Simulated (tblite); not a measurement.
# AlBSiH3F (SMILES F[B]1[AlH][SiH2]1) at GFN1-xTB

We compute a geometry optimisation of AlBSiH3F. Input form: a Python script.

The results are computed with tblite 0.8.0.

31 further runs of the same task are left out: 31 set aside as unsound or not needed.

## 1. The structure to begin with

The species is AlBSiH3F (7 atoms), meant as a singlet with charge 0. SMILES: `F[B]1[AlH][SiH2]1`. Geometry: a GFN2-xTB relaxation, a rough one for these elements and not checked as a minimum. The run starts from this shape.

Bond lengths: F1–B2 1.348 Å, B2–Al3 2.046 Å, B2–Si4 1.962 Å, Al3–H5 1.641 Å, Si4–H6 1.493 Å, Si4–H7 1.519 Å. Angles: F1–B2–Al3 119.7°, F1–B2–Si4 121.9°, Al3–B2–Si4 78.8°, B2–Al3–H5 157.6°, B2–Si4–H6 141.9°, B2–Si4–H7 106.5°, H6–Si4–H7 101.0°.

## 2. A structure relaxation at GFN1-xTB

Contents of molecule.xyz:

```xyz
7

F     -0.695930    -1.926800     1.170360
B     -0.308690    -1.205650     0.099740
Al     1.445110    -0.154100     0.167210
Si    -0.949500     0.623650    -0.206500
H      3.037360     0.125090     0.450700
H     -2.186210     1.459230    -0.159230
H     -0.342140     1.078590    -1.522280
```

Contents of xtb_job.py:

```python
# GFN1-xTB geometry optimisation
import json
import numpy as np
from tblite.interface import Calculator
from tblite.interface import symbols_to_numbers
from scipy.optimize import minimize

symbols = list(map(str, np.loadtxt("molecule.xyz", skiprows=2, usecols=0, dtype=str, ndmin=1)))
numbers = np.array(symbols_to_numbers(symbols))
positions = np.loadtxt("molecule.xyz", skiprows=2, usecols=(1, 2, 3), ndmin=2) / 0.529177210903

tb = Calculator("GFN1-xTB", numbers, positions, charge=0, uhf=0)
tb.set("verbosity", 0)
tb.set("accuracy", 0.01)
last, frames, energies, grads = [None], [], [], []

def fun(x):
    tb.update(x.reshape(-1, 3))
    last[0] = tb.singlepoint(last[0])
    return float(last[0].get('energy')), last[0].get('gradient').ravel()

def show(x):
    e, g = fun(x)
    frames.append(x.reshape(-1, 3).tolist())
    energies.append(e)
    grads.append(g.reshape(-1, 3).tolist())
    print(f"{len(energies) - 1:4d} {e:16.9f} {np.abs(g).max():12.3e} {np.linalg.norm(g):12.3e}")

print("step      energy/Eh       max grad     grad norm")
show(positions.ravel())
opt = minimize(fun, positions.ravel(), jac=True, method="BFGS", callback=show, options={"gtol": 3e-05, "maxiter": 500})
print("converged:", opt.success, "-", opt.message)
fun(opt.x)
wfn = last[0]
final = opt.x.reshape(-1, 3)
print("final geometry (angstrom)")
for s, p in zip(symbols, final * 0.529177210903):
    print(f"{s:<2} {p[0]:12.6f} {p[1]:12.6f} {p[2]:12.6f}")
print(f"Total energy: {wfn.get('energy') * 627.5095:.8f} kcal/mol")
eps = np.atleast_2d(wfn.get("orbital-energies")) * 27.211386
occ = np.atleast_2d(wfn.get("orbital-occupations"))
filled = occ.sum(axis=0) if eps.shape[0] == 1 else occ[0]
homo = np.nonzero(filled > 0.5)[0].max()
print("  MO   occupation   energy/eV")
for i in range(max(0, homo - 4), min(eps.shape[1], homo + 5)):
    print(f"{i + 1:4d} {filled[i]:10.4f} {eps[0, i]:12.4f}")
mu = wfn.get("dipole") * 2.541746
print(f"Dipole moment: {np.linalg.norm(mu):.4f} D, components " + " ".join(f"{c:.4f}" for c in mu))
q = wfn.get("charges")
print("Charges:", " ".join(f"{s}{i + 1}={c:+.4f}" for i, (s, c) in enumerate(zip(symbols, q))))
out = {k: np.asarray(wfn.get(k)).tolist() for k in ("energy", "gradient", "charges", "dipole", "orbital-energies", "orbital-occupations")}
out.update(symbols=symbols, positions=(positions * 0.529177210903).tolist(), final=final.tolist(), frames=frames, step_energies=energies, grads=grads, success=bool(opt.success))
json.dump(out, open("results.json", "w"))
```

Command:

```
$ python xtb_job.py
```

The program printed:

```text
step      energy/Eh       max grad     grad norm
   0    -11.251340507    3.162e-02    4.778e-02
   1    -11.253252261    2.013e-02    3.450e-02
   2    -11.255944276    1.225e-02    2.445e-02
   3    -11.257268890    1.252e-02    2.614e-02
   4    -11.258245946    1.452e-02    2.594e-02
   5    -11.259420490    1.155e-02    2.033e-02
   6    -11.260110955    7.211e-03    1.312e-02
   7    -11.260370969    8.206e-03    1.278e-02
   8    -11.260675499    6.903e-03    1.361e-02
   9    -11.261068877    5.206e-03    1.221e-02
  10    -11.261290709    5.096e-03    9.413e-03
  11    -11.261430563    3.827e-03    7.931e-03
  12    -11.261541554    3.220e-03    7.531e-03
  13    -11.261644472    3.351e-03    6.835e-03
  14    -11.261723535    2.625e-03    5.296e-03
  15    -11.261767503    2.259e-03    4.325e-03
  16    -11.261799426    2.001e-03    4.375e-03
  17    -11.261841063    2.061e-03    5.067e-03
  18    -11.261901274    3.015e-03    6.156e-03
  19    -11.261982029    3.444e-03    7.197e-03
  20    -11.262075360    3.122e-03    7.519e-03
  21    -11.262167487    2.868e-03    6.800e-03
  22    -11.262241397    2.540e-03    5.764e-03
  23    -11.262296948    3.376e-03    5.234e-03
  24    -11.262348377    2.950e-03    4.977e-03
  25    -11.262393690    2.035e-03    4.532e-03
  26    -11.262429052    1.905e-03    4.172e-03
[... 43 lines of this table left out ...]
  70    -11.266351921    1.100e-03    2.036e-03
  71    -11.266365789    6.186e-04    1.080e-03
  72    -11.266369435    3.521e-04    5.765e-04
  73    -11.266370033    1.971e-04    4.491e-04
  74    -11.266370398    2.114e-04    4.514e-04
  75    -11.266370989    2.404e-04    4.669e-04
  76    -11.266371984    2.625e-04    5.174e-04
  77    -11.266373658    3.093e-04    5.957e-04
  78    -11.266376282    3.555e-04    6.610e-04
  79    -11.266379058    3.309e-04    5.752e-04
  80    -11.266380263    1.876e-04    3.154e-04
  81    -11.266380668    3.112e-05    5.657e-05
  82    -11.266380690    3.618e-06    7.536e-06
converged: True - Optimization terminated successfully.
final geometry (angstrom)
F     -0.884841    -2.158570     1.031372
B     -0.617706    -1.164994     0.150057
Al     1.460835    -0.447812     0.321479
Si    -0.780568     0.800316     0.160817
H      2.718291     0.651137    -0.110927
H     -2.008410     1.335306    -0.490067
H      0.112400     0.984627    -1.062731
Total energy: -7069.76091356 kcal/mol
  MO   occupation   energy/eV
   6     2.0000     -13.9102
   7     2.0000     -12.9532
   8     2.0000     -12.6575
   9     2.0000     -10.7059
  10     2.0000     -10.6660
  11     0.0000      -8.2228
  12     0.0000      -6.9888
  13     0.0000      -6.0722
  14     0.0000      -5.2390
Dipole moment: 1.5125 D, components 0.5640 -0.7453 1.1891
Charges: F1=-0.2718 B2=+0.2660 Al3=+0.2102 Si4=+0.1430 H5=-0.1940 H6=-0.0816 H7=-0.0718
```

It took 1.1 s on 1 thread of Intel Xeon at 2.70GHz, shared host; peak memory 0.084 GiB.

The path in brief:

| step | energy from the first frame kept (eV) | largest force (eV/Å) |
| --- | --- | --- |
| 0 | 0.0000 | 1.7505 |
| 4 | -0.1879 | 0.9325 |
| 8 | -0.2540 | 0.4350 |
| 12 | -0.2776 | 0.2140 |
| 16 | -0.2846 | 0.1246 |
| 20 | -0.2921 | 0.1982 |
| 24 | -0.2995 | 0.1894 |
| 28 | -0.3040 | 0.1573 |
| 32 | -0.3102 | 0.1307 |
| 36 | -0.3138 | 0.1499 |
| 40 | -0.3222 | 0.1033 |
| 44 | -0.3270 | 0.1927 |
| 48 | -0.3406 | 0.2462 |
| 52 | -0.3594 | 0.3104 |
| 56 | -0.3930 | 0.1406 |
| 60 | -0.3992 | 0.1353 |
| 64 | -0.4049 | 0.0653 |
| 68 | -0.4070 | 0.0797 |
| 72 | -0.4090 | 0.0208 |
| 76 | -0.4090 | 0.0158 |
| 80 | -0.4093 | 0.0107 |
| 82 | -0.4093 | 0.0002 |

After the run. Bond lengths: F1–B2 1.355 Å, B2–Al3 2.205 Å, B2–Si4 1.972 Å, Al3–H5 1.725 Å, Si4–H6 1.489 Å, Si4–H7 1.526 Å. Angles: F1–B2–Al3 111.9°, F1–B2–Si4 135.3°, Al3–B2–Si4 75.7°, B2–Al3–H5 151.0°, B2–Si4–H6 115.1°, B2–Si4–H7 93.9°, H6–Si4–H7 95.1°.

## 3. What came out

Level: GFN1-xTB.

```
               quantity         value
total energy at the end  -11.26638 Eh
          dipole moment        1.51 D
            HOMO energy     -10.67 eV
            LUMO energy      -8.22 eV
          HOMO–LUMO gap       2.44 eV
```

In words: At the final geometry: Bond lengths: F1–B2 1.355 Å, B2–Al3 2.205 Å, B2–Si4 1.972 Å, Al3–H5 1.725 Å, Si4–H6 1.489 Å, Si4–H7 1.526 Å. Angles: F1–B2–Al3 111.9°, F1–B2–Si4 135.3°, Al3–B2–Si4 75.7°, B2–Al3–H5 151.0°, B2–Si4–H6 115.1°, B2–Si4–H7 93.9°, H6–Si4–H7 95.1°. The optimisation took 82 steps and changed the energy by -0.409 eV.
